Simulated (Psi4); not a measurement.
**ZnBH3O (SMILES [BH2][Zn][OH]): HF/3-21G**

What is the energy change on altering one bond length of ZnBH3O at HF/3-21G? 

The results are computed with Psi4 1.11.

4 further runs of the same task are left out: 3 that didn't finish, 1 set aside as unsound or not needed.

## 1. The structure to begin with

The species is ZnBH3O (6 atoms), meant as a singlet with charge 0. SMILES: `[BH2][Zn][OH]`. The shape is that of a PBE0-D4/def2-TZVP optimisation.

Bond lengths: B1–Zn2 2.036 Å, Zn2–O3 1.783 Å, B1–H4 1.197 Å, B1–H5 1.197 Å, O3–H6 0.958 Å. Angles: B1–Zn2–O3 176.1°, Zn2–B1–H4 122.1°, Zn2–B1–H5 121.9°, Zn2–O3–H6 118.1°, H4–B1–H5 116.0°.

## 2. A single-point energy at HF/3-21G

input.dat reads:

```
memory 1600 MB

molecule molecule1 {
  0 1
  B     -1.105600     0.409400    -0.906500
  Zn     0.421100    -0.026500     0.368400
  O      1.765400    -0.289800     1.510000
  H     -1.663900    -0.437200    -1.543000
  H     -1.498500     1.529200    -1.064800
  H      2.081400    -1.185100     1.636000
  symmetry c1
  no_reorient
  no_com
}

set basis 3-21G
set reference rhf
set puream true
set e_convergence 1e-09
set d_convergence 1e-08
set scf_type pk

e, wfn = energy("hf", return_wfn=True)
oeprop(wfn, "WIBERG_LOWDIN_INDICES", "DIPOLE", "LOWDIN_CHARGES")
```

Started as:

```
$ psi4 -n 1 input.dat output.dat
```

output.dat:

```text
[...]
  Running in c1 symmetry.
[...]
  Nuclear repulsion =  145.275220650262696
[...]
  Multiplicity = 1
[...]
  Nalpha       = 23
  Nbeta        = 23
[...]
    Number of basis functions: 51
[...]
   @RHF iter   1: -1868.23668928580037   -3.24414e+00   5.66011e-02 DIIS/ADIIS
[...]
   @RHF iter  13: -1869.69265033990473   -4.32010e-12   6.81549e-09 DIIS
[...]
    Orbital Energies [Eh]
    ---------------------
    Doubly Occupied:
       1A   -351.043307     2A    -44.149747     3A    -38.653578
       4A    -38.653226     5A    -38.651949     6A    -20.381421
       7A     -7.563675     8A     -5.587430     9A     -3.776775
      10A     -3.776432    11A     -3.775784    12A     -1.237483
      13A     -0.706433    14A     -0.694179    15A     -0.691086
      16A     -0.690904    17A     -0.690884    18A     -0.661599
      19A     -0.561028    20A     -0.485965    21A     -0.438836
      22A     -0.422316    23A     -0.372197
[...]
  @RHF Final Energy: -1869.69265033990473
   => Energetics <=
    Nuclear Repulsion Energy =            145.2752206502626962
    One-Electron Energy =               -2902.6032747643030234
    Two-Electron Energy =                 887.6354037741356251
    Total Energy =                      -1869.6926503399045032
[...]
 Multipole Moments:
 ------------------------------------------------------------------------------------
     Multipole            Electronic (a.u.)      Nuclear  (a.u.)        Total (a.u.)
 ------------------------------------------------------------------------------------
 L = 1.  Multiply by 2.5417464519 to convert [e a0] to [Debye]
 Dipole X            :        -38.3730511           38.0726902           -0.3003609
 Dipole Y            :          1.5852256           -2.1911374           -0.6059118
 Dipole Z            :        -33.6792982           33.3115252           -0.3677730
 Magnitude           :                                                    0.7698070
[...]
```

Run time: 2.2 s. Hardware: 1 thread of Intel Xeon Platinum 8259CL at 2.50GHz (Skylake/Cascade Lake), shared host; peak memory 0.21 GiB.

## 3. The distorted shape at the same level

job.json reads:

```json
{
 "schema_name": "qcschema_input",
 "schema_version": 1,
 "molecule": {
  "schema_name": "qcschema_molecule",
  "schema_version": 2,
  "symbols": ["B", "Zn", "O", "H", "H", "H"],
  "geometry": [-1.71801805, -0.28447748, -1.56345546, 1.16702682, -1.1082091, 0.84575638, 3.70738565, -1.60577399, 3.00306772, -2.77305215, -1.88431962, -2.76626614, -2.8317546, 2.88976919, -2.01218038, 4.30453911, -3.29764579, 3.24117321],
  "molecular_charge": 0,
  "molecular_multiplicity": 1,
  "fix_symmetry": "c1",
  "fix_com": true,
  "fix_orientation": true
 },
 "driver": "energy",
 "model": {
  "method": "scf",
  "basis": "3-21G"
 },
 "keywords": {
  "puream": true,
  "e_convergence": 1e-09,
  "d_convergence": 1e-08,
  "scf_type": "pk"
 }
}
```

Started as:

```
$ psi4 --qcschema job.json -n 1 --memory 1600MB
```

stdout:

```text
[...]
  Running in c1 symmetry.
[...]
  Nuclear repulsion =  143.572898072464852
[...]
  Multiplicity = 1
[...]
  Nalpha       = 23
  Nbeta        = 23
[...]
    Number of basis functions: 51
[...]
   @RHF iter   1: -1868.07332094324079   -3.24906e+00   5.68838e-02 DIIS/ADIIS
[...]
   @RHF iter  13: -1869.62149264391428   -8.18545e-12   9.49674e-09 DIIS
[...]
    Orbital Energies [Eh]
    ---------------------
    Doubly Occupied:
       1A   -351.055061     2A    -44.161269     3A    -38.665149
       4A    -38.664920     5A    -38.663433     6A    -20.389437
       7A     -7.619078     8A     -5.599470     9A     -3.788822
      10A     -3.788666    11A     -3.788182    12A     -1.244820
      13A     -0.715510    14A     -0.703395    15A     -0.703076
      16A     -0.702959    17A     -0.702169    18A     -0.646425
      19A     -0.568771    20A     -0.447536    21A     -0.429715
      22A     -0.429646    23A     -0.361631
[...]
  @RHF Final Energy: -1869.62149264391428
   => Energetics <=
    Nuclear Repulsion Energy =            143.5728980724648522
    One-Electron Energy =               -2898.7104996135890360
    Two-Electron Energy =                 885.5161088972099606
    Total Energy =                      -1869.6214926439142801
[...]
 Multipole Moments:
 ------------------------------------------------------------------------------------
     Multipole            Electronic (a.u.)      Nuclear  (a.u.)        Total (a.u.)
 ------------------------------------------------------------------------------------
 L = 1.  Multiply by 2.5417464519 to convert [e a0] to [Debye]
 Dipole X            :        -54.8895846           54.7795319           -0.1100527
 Dipole Y            :         48.7867845          -49.8070485           -1.0202640
 Dipole Z            :        -40.3122112           40.0426825           -0.2695286
 Magnitude           :                                                    1.0609882
[...]
```

The result, in JSON:

```text
{
 "driver": "energy",
 "model": {
  "method": "scf",
  "basis": "3-21G"
 },
 "success": true,
 "return_result": -1869.6214926439143,
 "properties": {
  "calcinfo_nbasis": 51,
  "calcinfo_nmo": 51,
  "calcinfo_nalpha": 23,
  "calcinfo_nbeta": 23,
  "calcinfo_natom": 6,
  "nuclear_repulsion_energy": 143.57289807246485,
  "return_energy": -1869.6214926439143,
  "scf_one_electron_energy": -2898.710499613589,
  "scf_two_electron_energy": 885.51610889721,
  "scf_dipole_moment": [-0.11005265247091955, -1.0202640015582247, -0.2695286148608318],
  "scf_total_energy": -1869.6214926439143,
  "scf_iterations": 13
 }
}
```

It took 2.2 s on 1 thread of Intel Xeon Platinum 8259CL at 2.50GHz (Skylake/Cascade Lake), shared host; peak memory 0.21 GiB.

## 4. Summary of results

Level: HF/3-21G.

```
                                                         quantity           value
                                        first shape: total energy  -1869.69265 Eh
                                       first shape: dipole moment          1.96 D
                                         first shape: HOMO energy       -10.13 eV
                                         first shape: LUMO energy         0.88 eV
                                       first shape: HOMO–LUMO gap        11.01 eV
                                    distorted shape: total energy  -1869.62149 Eh
                                   distorted shape: dipole moment          2.70 D
                                     distorted shape: HOMO energy        -9.84 eV
                                     distorted shape: LUMO energy         0.67 eV
                                   distorted shape: HOMO–LUMO gap        10.51 eV
energy change with the B1–H5 bond stretched from 1.197 to 1.796 Å        1.936 eV
```

What this shows: With the B1–H5 bond stretched from 1.197 to 1.796 Å the energy rises by 1.94 eV (45 kcal/mol). The first shape isn't relaxed at this level, so the change isn't measured from a minimum.
